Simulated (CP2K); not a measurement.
**SiNH4O2 (SMILES N[Si](O)O): levels of theory compared**

Aim: a comparison of 4 runs (UB3LYP/6-31G*, AM1, PM3, GFN2-xTB) of SiNH4O2. 

The calculation is run with CP2K 2026.2.

## 1. The system as given

The species is SiNH4O2 (8 atoms), meant as a doublet with charge 0. SMILES: `N[Si](O)O`. One bond was lengthened or shortened from a relaxed shape.

Bond lengths: N1–Si2 1.700 Å, Si2–O3 1.651 Å, Si2–O4 1.651 Å, N1–H5 1.006 Å, N1–H6 1.157 Å, O3–H7 0.958 Å, O4–H8 0.958 Å. Angles: N1–Si2–O3 104.3°, N1–Si2–O4 104.3°, O3–Si2–O4 116.1°, Si2–N1–H5 120.9°, Si2–N1–H6 120.9°, Si2–O3–H7 115.7°, Si2–O4–H8 115.7°, H5–N1–H6 112.9°.

## 2. The energy at UB3LYP/6-31G(d) (spherical functions) (run 1)

run.inp reads:

```
&FORCE_EVAL
  METHOD QS
  &DFT
    BASIS_SET_FILE_NAME ./6_31gs.basis
    POTENTIAL_FILE_NAME POTENTIAL
    MULTIPLICITY 2
    LSD T
    &QS
      METHOD GAPW
      EPS_DEFAULT 1.0E-10
    &END QS
    &MGRID
      CUTOFF 280
      REL_CUTOFF 50
      NGRIDS 4
    &END MGRID
    &POISSON
      PERIODIC NONE
      POISSON_SOLVER MULTIPOLE
    &END POISSON
    &SCF
      SCF_GUESS ATOMIC
      EPS_SCF 1.0E-06
      MAX_SCF 50
      &OT
        MINIMIZER DIIS
        PRECONDITIONER FULL_ALL
      &END OT
      &OUTER_SCF
        EPS_SCF 1.0E-06
        MAX_SCF 5
      &END OUTER_SCF
    &END SCF
    &XC
      &XC_FUNCTIONAL
        &HYB_GGA_XC_B3LYP
        &END HYB_GGA_XC_B3LYP
      &END XC_FUNCTIONAL
      &HF
        FRACTION 0.2
        &SCREENING
          EPS_SCHWARZ 1.0E-10
        &END SCREENING
        &MEMORY
          MAX_MEMORY 1050
        &END MEMORY
      &END HF
    &END XC
    &PRINT
      &MOMENTS
        PERIODIC F
        REFERENCE COM
        MAX_MOMENT 1
      &END MOMENTS
      &MO_CUBES
        NLUMO 3
        NHOMO -1
        WRITE_CUBE F
      &END MO_CUBES
      &LOWDIN ON
      &END LOWDIN
      &HIRSHFELD OFF
      &END HIRSHFELD
    &END PRINT
  &END DFT
  &SUBSYS
    &CELL
      ABC 10.9 11.3 7.7
      PERIODIC NONE
    &END CELL
    &COORD
      N     -0.350194     1.236947     0.132119
      Si     0.243806    -0.273653    -0.373181
      O      1.789406    -0.318353     0.205419
      O     -0.808694    -1.364753     0.280719
      H      0.219006     2.063947     0.067919
      H     -1.483600     1.467400     0.110500
      H      2.398706    -0.878053    -0.278081
      H     -0.881594    -2.201053    -0.181381
    &END COORD
    &TOPOLOGY
      &CENTER_COORDINATES
      &END CENTER_COORDINATES
    &END TOPOLOGY
    &KIND N
      BASIS_SET 6-31Gs
      POTENTIAL ALL
      LEBEDEV_GRID 194
      RADIAL_GRID 100
    &END KIND
    &KIND Si
      BASIS_SET 6-31Gs
      POTENTIAL ALL
      LEBEDEV_GRID 194
      RADIAL_GRID 100
    &END KIND
    &KIND O
      BASIS_SET 6-31Gs
      POTENTIAL ALL
      LEBEDEV_GRID 194
      RADIAL_GRID 100
    &END KIND
    &KIND H
      BASIS_SET 6-31Gs
      POTENTIAL ALL
      LEBEDEV_GRID 194
      RADIAL_GRID 100
    &END KIND
  &END SUBSYS
&END FORCE_EVAL

&GLOBAL
  PROJECT_NAME run
  RUN_TYPE ENERGY
  PRINT_LEVEL MEDIUM
&END GLOBAL
```

Run with:

```
OMP_NUM_THREADS=1 cp2k.psmp -i run.inp -o run.out
```

Output:

```text
CP2K| version string:                                       CP2K version 2026.2
[...]
 GLOBAL| Method name                                                        CP2K
[...]
 GLOBAL| Run type                                                         ENERGY
[...]
 DFT| Spin unrestricted (spin-polarized) Kohn-Sham calculation               UKS
 DFT| Multiplicity                                                             2
[...]
 DFT| Charge                                                                   0
[...]
 FUNCTIONAL| HYB_GGA_XC_B3LYP:
[...]
 QS| Method:                                                                GAPW
[...]
 QS| Density cutoff [a.u.]:                                                140.0
[...]
 QS| Relative density cutoff [a.u.]:                                        25.0
[...]
                             - Atoms:                                          8
[...]
                             - Spherical basis functions:                     68
[...]
 Number of electrons:                                                         21
[...]
     1 OT DIIS     0.15E+00   27.7     0.16724856      -480.8779606694 -4.81E+02
[...]
    10 OT DIIS     0.15E+00    9.5     0.00000077      -497.1282787716 -2.47E-09
  *** SCF run converged in    10 steps ***
[...]
  Overlap energy of the core charge distribution:               0.00000042889089
  Self energy of the core charge distribution:               -324.92212027912677
  Core Hamiltonian energy:                                   -179.70743819271320
  Hartree energy:                                              94.21811231718880
  Exchange-correlation energy:                                -13.79842864238270
  Hartree-Fock Exchange energy:                                -8.98926513494576
[...]
 ENERGY| Total FORCE_EVAL ( QS ) energy [hartree]           -497.128278771582814
[...]
```

Wall time 11 min (1 thread of AMD EPYC, shared host); peak memory 0.78 GiB.

## 3. The energy at AM1 (run 2)

molecule.inp reads:

```
&GLOBAL
  PROJECT molecule
  RUN_TYPE ENERGY
  PRINT_LEVEL MEDIUM
&END

&FORCE_EVAL
  METHOD Quickstep
  &DFT
    CHARGE 0
    MULTIPLICITY 2
    UKS T
    &QS
      METHOD AM1
      EPS_DEFAULT 1.0E-10
      &SE
        &COULOMB
          CUTOFF [angstrom] 50
          RC_RANGE [angstrom] 0
        &END
        &EXCHANGE
          CUTOFF [angstrom] 50
          RC_RANGE [angstrom] 0
        &END
      &END
    &END
    &POISSON
      PERIODIC NONE
      POISSON_SOLVER ANALYTIC
    &END
    &SCF
      SCF_GUESS ATOMIC
      EPS_SCF 1.0E-07
      MAX_SCF 150
      &DIAGONALIZATION
        ALGORITHM STANDARD
      &END
      &MIXING
        METHOD DIRECT_P_MIXING
        ALPHA 0.4
      &END
    &END
    &PRINT
      &MOMENTS
        PERIODIC F
        REFERENCE COM
        MAX_MOMENT 1
      &END
      &MO ON
        ENERGIES T
        OCCUPATION_NUMBERS T
        NDIGITS 6
        &EACH
          QS_SCF 0
        &END
        ADD_LAST NUMERIC
      &END
      &HIRSHFELD OFF
      &END
    &END
  &END
  &SUBSYS
    &CELL
      ABC [angstrom] 19.9 20.3 16.7
      PERIODIC NONE
    &END
    &COORD
      N      9.142253    11.455500     8.528350
      Si     9.736253     9.944900     8.023050
      O     11.281853     9.900200     8.601650
      O      8.683753     8.853800     8.676950
      H      9.711453    12.282500     8.464150
      H      8.008847    11.685953     8.506731
      H     11.891153     9.340500     8.118150
      H      8.610853     8.017500     8.214850
    &END
  &END
&END
```

Run with:

```
OMP_NUM_THREADS=1 cp2k.psmp -i molecule.inp -o molecule.out
```

Output:

```text
CP2K| version string:                                       CP2K version 2026.2
[...]
 GLOBAL| Method name                                                        CP2K
[...]
 GLOBAL| Run type                                                         ENERGY
[...]
                             - Atoms:                                          8
[...]
                             - Spherical basis functions:                     20
[...]
 Number of electrons:                                                         13
[...]
     1 P_Mix/Diag. 0.40E+00    0.0     0.39459926       -30.7218960087 -3.07E+01
[...]
    24 DIIS/Diag.  0.60E-07    0.0     0.00000005       -36.3287555449 -2.70E-13
  *** SCF run converged in    24 steps ***
  Core-core repulsion energy [eV]:                           1515.32177705350364
  Core Hamiltonian energy [eV]:                             -1670.04356067067692
  Two-electron integral energy [eV]:                        -1667.66785709278247
  Electronic energy [eV]:                                   -2503.87748921706816
  Total energy [eV]:                                         -988.55571216356441
  Atomic reference energy [eV]:                               982.99748175674404
  Heat of formation [kcal/mol]:                              -128.17584831254325
[...]
 SE_DIPOLE| Moment [Debye]          0.04288891       0.49550960       3.51112211
 SE_DIPOLE| Derivative [a.u.]       0.00000000       0.00000000       0.00000000
 ENERGY| Total FORCE_EVAL ( QS ) energy [hartree]            -36.328755544910749
[...]
```

It took 2.4 s on 1 thread of AMD EPYC, shared host; peak memory 0.2 GiB.

Run 3 isn't shown in full; the table further down has it.

## 4. The energy at GFN2-xTB (run 4)

job.inp reads:

```
&GLOBAL
    PROJECT job
    RUN_TYPE ENERGY
    PRINT_LEVEL MEDIUM
&END GLOBAL
&FORCE_EVAL
    METHOD Quickstep
    &DFT
        MULTIPLICITY 2
        UKS T
        ! Quickstep
        &QS
            METHOD XTB
            EPS_DEFAULT 1.0E-10
            &XTB
                GFN_TYPE TBLITE
                &TBLITE
                    METHOD GFN2
                &END TBLITE
                CHECK_ATOMIC_CHARGES F
            &END XTB
        &END QS
        &POISSON
            PERIODIC NONE
            POISSON_SOLVER ANALYTIC
        &END POISSON
        ! self-consistent field
        &SCF
            SCF_GUESS ATOMIC
            EPS_SCF 1.0E-07
            MAX_SCF 150
            ADDED_MOS 2
            &DIAGONALIZATION
                ALGORITHM STANDARD
            &END DIAGONALIZATION
            &MIXING
                METHOD DIRECT_P_MIXING
                ALPHA 0.4
            &END MIXING
            &SMEAR ON
                METHOD FERMI_DIRAC
                ELECTRONIC_TEMPERATURE [K] 300
                FIXED_MAGNETIC_MOMENT 1.0
            &END SMEAR
        &END SCF
        ! extra output
        &PRINT
            &MOMENTS
                PERIODIC F
                REFERENCE COM
                MAX_MOMENT 1
            &END MOMENTS
            &MO ON
                ENERGIES T
                OCCUPATION_NUMBERS T
                NDIGITS 6
                &EACH
                    QS_SCF 0
                &END EACH
                ADD_LAST NUMERIC
            &END MO
            &HIRSHFELD OFF
            &END HIRSHFELD
        &END PRINT
    &END DFT
    &SUBSYS
        &CELL
            ABC 19.9 20.3 16.7
            PERIODIC NONE
        &END CELL
        &COORD
            UNIT bohr
            N     -0.6617708     2.3374911     0.2496687
            Si     0.4607266    -0.5171292    -0.7052099
            O      3.3814873    -0.6016000     0.3881857
            O     -1.5282102    -2.5790094     0.5304820
            H      0.4138614     3.9002946     0.1283483
            H     -2.8035977     2.7729841     0.2088147
            H      4.5328974    -1.6592797    -0.5254969
            H     -1.6659712    -4.1593874    -0.3427604
        &END COORD
        &TOPOLOGY
            &CENTER_COORDINATES
            &END CENTER_COORDINATES
        &END TOPOLOGY
    &END SUBSYS
&END FORCE_EVAL
```

Run with:

```
OMP_NUM_THREADS=1 cp2k.psmp job.inp > job.out
```

Output:

```text
CP2K| version string:                                       CP2K version 2026.2
[...]
 GLOBAL| Method name                                                        CP2K
[...]
 GLOBAL| Run type                                                         ENERGY
[...]
                             - Atoms:                                          8
[...]
                             - Spherical basis functions:                     25
[...]
 Number of electrons:                                                         13
[...]
  *** SCF run converged in    18 steps ***
[...]
  Fermi energy:                                                -0.22225120194979
[...]
 TB_DIPOLE| Moment [Debye]          0.15241543      -0.54417158      -2.72448194
 TB_DIPOLE| Derivative [a.u.]       0.00000000       0.00000000       0.00000000
[...]
 ENERGY| Total FORCE_EVAL ( QS ) energy [hartree]            -14.840240828152794
[...]
```

Run time: 2.5 s. Hardware: 1 thread of AMD EPYC, shared host; peak memory 0.21 GiB.

## 5. Overview of the runs

```
run                                level  scheme  SCF convergence threshold  energy (Eh)  dipole moment (D)  HOMO energy (eV)  wall time
  1  UB3LYP/6-31G* (spherical functions)    GAPW                      1e-06  -497.128279               1.99             -4.66     11 min
  2                                  AM1       –                      1e-07   -36.328756               3.55             -7.37      2.4 s
  3                                  PM3       –                      1e-06   -32.570905               1.96                 –      5.4 s
  4                             GFN2-xTB       –                      1e-07   -14.840241               2.78             -7.49      2.5 s
```

## 6. Results

```
                                        quantity         value
                             run 4: total energy  -14.84024 Eh
run 4: dipole moment (from atomic charges alone)        2.78 D
       run 4: HOMO energy (highest over α and β)      -7.49 eV
        run 4: LUMO energy (lowest over α and β)      -7.02 eV
                        run 4: dispersion energy  -9.57 kJ/mol
```

In words: The dipole moment (its size) runs from 1.96 D (PM3) to 3.55 D (AM1). Some of these are taken from atomic charges alone. Force-field and semi-empirical energies have zeros of their own, so their totals don't compare. All runs together took 11 min, the longest 11 min.
